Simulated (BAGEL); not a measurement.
# SiH3BrO2 (SMILES O[SiH](O)Br): HF/3-21G (density fitting with qzvpp-jkfit)

Aim: the energy change on altering one bond length of SiH3BrO2 at HF/3-21G (density fitting with qzvpp-jkfit), from 2 runs. 

The results are computed with BAGEL 1.2.2.

5 further runs of the same task are left out: 4 that didn't finish, 1 set aside as unsound or not needed. Runs told in other sessions of the task aren't counted.

### 1 The system as given

The species is SiH3BrO2 (7 atoms), meant as a singlet with charge 0. As SMILES, `O[SiH](O)Br`. The coordinates come from a PBE0-D4/def2-TZVP relaxation. This is one conformer, not always the lowest.

Bond lengths: O1–Si2 1.621 Å, Si2–O3 1.631 Å, Si2–Br4 2.230 Å, O1–H5 0.959 Å, Si2–H6 1.469 Å, O3–H7 0.958 Å. Angles: O1–Si2–O3 109.9°, O1–Si2–Br4 111.9°, O3–Si2–Br4 107.4°, O1–Si2–H6 106.2°, O3–Si2–H6 113.6°, Br4–Si2–H6 107.9°, Si2–O1–H5 118.6°, Si2–O3–H7 117.9°.

### 2 The energy at HF/3-21G (density fitting with qzvpp-jkfit)

calc.json reads:

```json
{ "bagel" : [

{
  "title" : "molecule",
  "basis" : "3-21g",
  "df_basis" : "qzvpp-jkfit",
  "angstrom" : true,
  "geometry" : [
    { "atom" : "O", "xyz" : [       0.103900,       1.557700,      -0.261800 ] },
    { "atom" : "Si", "xyz" : [       0.123700,       0.058100,       0.354300 ] },
    { "atom" : "O", "xyz" : [       0.760300,      -0.978400,      -0.731700 ] },
    { "atom" : "Br", "xyz" : [      -1.927700,      -0.665500,       0.845400 ] },
    { "atom" : "H", "xyz" : [      -0.311100,       1.697600,      -1.115000 ] },
    { "atom" : "H", "xyz" : [       0.886100,       0.139000,       1.607900 ] },
    { "atom" : "H", "xyz" : [       0.426000,      -1.876500,      -0.744900 ] }
  ]
},

{ "title" : "hf" },

{ "title" : "print", "file" : "orbitals.molden", "orbitals" : true }

]}
```

Command:

```bash
$ BAGEL_NUM_THREADS=1 BAGEL calc.json > calc.out
```

The program printed:

```text
* using 1 threads per process

  ===============================================================
  ===============================================================

  *** Geometry ***

  { "atom" : "O", "xyz" : [      0.196343,      2.943626,     -0.494730 ] },
  { "atom" : "Si", "xyz" : [      0.233759,      0.109793,      0.669530 ] },
  { "atom" : "O", "xyz" : [      1.436759,     -1.848908,     -1.382713 ] },
  { "atom" : "Br", "xyz" : [     -3.642825,     -1.257613,      1.597574 ] },
  { "atom" : "H", "xyz" : [     -0.587894,      3.207999,     -2.107045 ] },
  { "atom" : "H", "xyz" : [      1.674486,      0.262672,      3.038491 ] },
  { "atom" : "H", "xyz" : [      0.805023,     -3.546071,     -1.407657 ] },

  Number of auxiliary basis functions:      602

  Since a DF basis is specified, we compute 2- and 3-index integrals:
    o Being stored without compression. Storage requirement is 0.017 GB

  Number of basis functions:       59
  Number of electrons      :       68

    * METHOD: MOLECULE                             0.32

  *** RHF ***

  === Nuclear Repulsion ===
   339.8016654385

      * DIIS with orbital gradients will be used.

  === RHF iteration (3-21g) ===
      0      -2998.02745366          0.02531646           0.09
      1      -2998.15406499          0.01430365           0.09
      2      -2998.20122868          0.00101417           0.09
      3      -2998.20174486          0.00018522           0.09
      4      -2998.20177639          0.00005790           0.08
      5      -2998.20177927          0.00001033           0.08
      6      -2998.20177935          0.00000333           0.08
      7      -2998.20177936          0.00000126           0.08
      8      -2998.20177936          0.00000031           0.08
      9      -2998.20177936          0.00000012           0.08
     10      -2998.20177936          0.00000003           0.09
     11      -2998.20177936          0.00000001           0.09
    * SCF iteration converged.

    * Permanent dipole moment:
           (   -0.045391,     0.489257,     0.466975) a.u.

    * METHOD: HF                                   1.23

    * METHOD: PRINT                                0.01

  ===============================================================
```

Run time: 1.7 s. Hardware: 1 thread of Arm Neoverse V1, shared host; peak memory 0.12 GiB.

### 3 The distorted shape at the same level

input.json reads:

```json
{ "bagel" : [

{
  "title" : "molecule",
  "basis" : "3-21g",
  "df_basis" : "qzvpp-jkfit",
  "angstrom" : true,
  "geometry" : [
    { "atom" : "O", "xyz" : [       0.154062,       1.692462,      -0.259819 ] },
    { "atom" : "Si", "xyz" : [       0.173862,       0.192862,       0.356281 ] },
    { "atom" : "O", "xyz" : [       0.810462,      -0.843638,      -0.729719 ] },
    { "atom" : "Br", "xyz" : [      -1.877538,      -0.530738,       0.847381 ] },
    { "atom" : "H", "xyz" : [      -0.260938,       1.832362,      -1.113019 ] },
    { "atom" : "H", "xyz" : [       0.936262,       0.273762,       1.609881 ] },
    { "atom" : "H", "xyz" : [       0.426000,      -1.876500,      -0.744900 ] }
  ]
},

{ "title" : "hf" },

{ "title" : "print", "file" : "orbitals.molden", "orbitals" : true }

]}
```

Command:

```bash
$ BAGEL_NUM_THREADS=1 BAGEL input.json > input.out
```

The program printed:

```text
* using 1 threads per process

  ===============================================================
  ===============================================================

  *** Geometry ***

  { "atom" : "O", "xyz" : [      0.291135,      3.198290,     -0.490987 ] },
  { "atom" : "Si", "xyz" : [      0.328552,      0.364456,      0.673274 ] },
  { "atom" : "O", "xyz" : [      1.531551,     -1.594245,     -1.378969 ] },
  { "atom" : "Br", "xyz" : [     -3.548033,     -1.002949,      1.601318 ] },
  { "atom" : "H", "xyz" : [     -0.493101,      3.462662,     -2.103301 ] },
  { "atom" : "H", "xyz" : [      1.769279,      0.517335,      3.042234 ] },
  { "atom" : "H", "xyz" : [      0.805023,     -3.546071,     -1.407657 ] },

  Number of auxiliary basis functions:      602

  Since a DF basis is specified, we compute 2- and 3-index integrals:
    o Being stored without compression. Storage requirement is 0.017 GB

  Number of basis functions:       59
  Number of electrons      :       68

    * METHOD: MOLECULE                             0.33

  *** RHF ***

  === Nuclear Repulsion ===
   338.9787186438

      * DIIS with orbital gradients will be used.

  === RHF iteration (3-21g) ===
      0      -2998.00874833          0.02566600           0.09
      1      -2998.13489482          0.01495476           0.08
      2      -2998.18708467          0.00118164           0.08
      3      -2998.18774997          0.00029359           0.08
      4      -2998.18780235          0.00011314           0.09
      5      -2998.18780845          0.00003514           0.08
      6      -2998.18780919          0.00000938           0.09
      7      -2998.18780925          0.00000170           0.09
      8      -2998.18780925          0.00000088           0.09
      9      -2998.18780925          0.00000022           0.08
     10      -2998.18780926          0.00000006           0.09
     11      -2998.18780926          0.00000003           0.08
     12      -2998.18780925          0.00000001           0.09
    * SCF iteration converged.

    * Permanent dipole moment:
           (   -0.043411,     0.550742,     0.483113) a.u.

    * METHOD: HF                                   1.32

    * METHOD: PRINT                                0.01

  ===============================================================
```

It took 1.8 s on 1 thread of Arm Neoverse V1, shared host; peak memory 0.12 GiB.

### 4 What came out

Level: HF/3-21G (density fitting with qzvpp-jkfit).

| quantity | value |
| --- | --- |
| first shape: total energy | -2998.20178 Eh |
| first shape: dipole moment | 1.72 D |
| first shape: HOMO energy | -11.54 eV |
| first shape: LUMO energy | 4.77 eV |
| first shape: HOMO–LUMO gap | 16.32 eV |
| distorted shape: total energy | -2998.18781 Eh |
| distorted shape: dipole moment | 1.87 D |
| distorted shape: HOMO energy | -11.51 eV |
| distorted shape: LUMO energy | 4.79 eV |
| distorted shape: HOMO–LUMO gap | 16.30 eV |
| energy change with the O3–H7 bond stretched from 0.958 to 1.102 Å | 0.380 eV |

What this shows: With the O3–H7 bond stretched from 0.958 to 1.102 Å the energy rises by 0.38 eV (36.7 kJ/mol). The first shape isn't relaxed at this level, so the change isn't measured from a minimum.
